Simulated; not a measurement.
Write a Python script for the DFT code, driven from Python that makes vertical energies of changing the electron count of CH4F2OSi, SMILES CO[SiH](F)F. Settings (for the species named): Hartree-Fock, def2-SVPD basis, multiplicity 1.

The script reads `ch4f2osi.xyz`:
```text
9

C    -0.57390   -0.32900    1.15910
O     0.58590    0.20870    0.60400
Si    0.67650    0.31050   -1.06330
F     0.57150   -1.14870   -1.65680
F    -0.45930    1.25770   -1.59760
H    -1.47180    0.37150    0.87900
H    -0.78360   -1.31410    0.83370
H    -0.49360   -0.26430    2.23160
H     2.03670    0.86140   -1.40670
```

`ip.py`
```python
"""Vertical ionisation energy and electron affinity of CH4F2OSi."""

import logging
import sys

import dft as az

logging.basicConfig(stream=sys.stdout, format="[%(levelname)s] %(message)s")
log = logging.getLogger("run")
log.setLevel(logging.INFO)

BASIS = "def2-SVPD"
XC = "HF"


def energy_of(molecule, charge=0, unpaired=0):
    calc = molecule.calculation().basis(gaussian=BASIS).functional(XC)
    if charge:
        calc = calc.charge(charge)
    if unpaired:
        calc = calc.spin("collinear", total=unpaired)
    report = calc.run(threads=1, pin="off").report
    if report["published_state_doubts"]:
        print("  doubts:", report["published_state_doubts"])
    return report["free_energy_ev"]

mol = az.Crystal.molecule_from_extxyz("ch4f2osi.xyz")

# delta-SCF style differences, no relaxation
parent = energy_of(mol, 0, 0)
cation = energy_of(mol, 1, 1)
log.info(f"E(N)   = {parent:.5f} eV")
log.info(f"E(N-1) = {cation:.5f} eV  (1 unpaired)")
log.info(f"vertical ionisation energy {cation - parent:.3f} eV")
anion = energy_of(mol, -1, 1)
log.info(f"E(N+1) = {anion:.5f} eV  (1 unpaired)")
log.info(f"vertical electron affinity {parent - anion:.3f} eV" + ("" if anion < parent else " (unbound in this basis)"))
log.info(f"fundamental gap IP - EA = {cation + anion - 2 * parent:.3f} eV")
```

`python ip.py` gives:
```text
[INFO] E(N)   = -16400.50434 eV
[INFO] E(N-1) = -16390.09868 eV  (1 unpaired)
[INFO] vertical ionisation energy 10.406 eV
[INFO] E(N+1) = -16398.11866 eV  (1 unpaired)
[INFO] vertical electron affinity -2.386 eV (unbound in this basis)
[INFO] fundamental gap IP - EA = 12.791 eV
```

At this unrelaxed geometry removing an electron costs 10.41 eV and an added one is unbound in this basis (by 2.39 eV).

Reading the output:
- Total energies depend on the basis set; only differences at equal settings carry meaning.
- The geometry is a force-field or estimated start, not a minimum of this method, and the basis set is short of its limit. All parts are taken at fixed geometry, without zero-point energy. At an unrelaxed start these energies can be a whole eV from those at the minimum, and a small affinity can change sign.
- Hartree-Fock leaves correlation out, so bond, atomisation and ionisation energies come out well too low.
- A negative electron affinity means that the anion is unbound here; its size hangs on the basis and tends to about zero as the basis grows, and so does its part in any gap built on it.
- Wall time of the script: 34 s on 1 thread of Arm Neoverse V1, on a shared host, peak memory 0.59 GiB.

(Lines on the test bed's own set-up are left out of the output.)
